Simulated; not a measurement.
This script drives the program's Python interface.

Script `bde_ch4o3si.py`:
```python
import dft as az


def single_point(molecule, charge=0, unpaired=0):
    calc = (
        molecule.calculation()
        .basis(gaussian="cc-pVDZ")
        .functional("r2scan0")
    )
    if charge:
        calc = calc.charge(charge)
    if unpaired:
        calc = calc.spin("collinear", total=unpaired)
    return calc.run().report["free_energy_ev"]

def without(molecule, index):
    rest = az.Crystal.molecule()
    for i, site in enumerate(molecule.cartesian_sites):
        if i != index:
            rest = rest.atom(site.symbol, site.position_ang)
    return rest


def main() -> None:
    ch4o3si = (
        az.Crystal.molecule()
        .atom("O", (1.2087, -1.6535, 0.9242))
        .atom("Si", (-0.1491, -0.8977, 0.2242))
        .atom("O", (-0.4474, 0.6014, 0.8254))
        .atom("C", (-0.3048, 1.1739, -0.5043))
        .atom("O", (0.2715, -0.0077, -1.101))
        .atom("H", (1.932, -1.0157, 1.0056))
        .atom("H", (-1.3349, -1.7086, 0.051))
        .atom("H", (0.2837, 2.0794, -0.566))
        .atom("H", (-3.30395, 3.32333, -2.09941))
    )

    whole = single_point(ch4o3si, 0)
    hydrogen = single_point(az.Crystal.molecule().atom("H", (0, 0, 0)), 0, 1)
    print(f"E(molecule) = {whole:.5f} eV, E(H) = {hydrogen:.5f} eV")
    for index in [5, 6, 8]:
        radical = single_point(without(ch4o3si, index), 0, 1)
        print(f"H{index}: homolysis {(radical + hydrogen - whole):.3f} eV")
        anion = single_point(without(ch4o3si, index), -1)
        print(f"H{index}: loss of a proton {(anion - whole):.3f} eV")


if __name__ == "__main__":
    main()
```

It is started by `python bde_ch4o3si.py`. Estimate its wall time and peak memory on 1 thread of Arm Neoverse V1, on a shared host.

It took about 2.1 min, with a peak of 0.36 GiB, for 8 runs of the engine.

`python bde_ch4o3si.py` gives:
```text
E(molecule) = -15110.65544 eV, E(H) = -13.58463 eV
H5: homolysis 2.742 eV
H5: loss of a proton 15.017 eV
H6: homolysis 1.727 eV
H6: loss of a proton 15.306 eV
H8: homolysis -2.348 eV
H8: loss of a proton 12.138 eV
```

The input holds a mistake (one atom is pulled far from the rest), so what it prints is no property of CH4O3Si. The geometry is a force-field or estimated start, not a minimum of this method, and the basis set is short of its limit. All parts are taken at fixed geometry, without zero-point energy. The expectation value of S² is noticeably off S(S+1) in at least one run, so that state is spin-contaminated. Anions want diffuse functions, which this basis lacks.
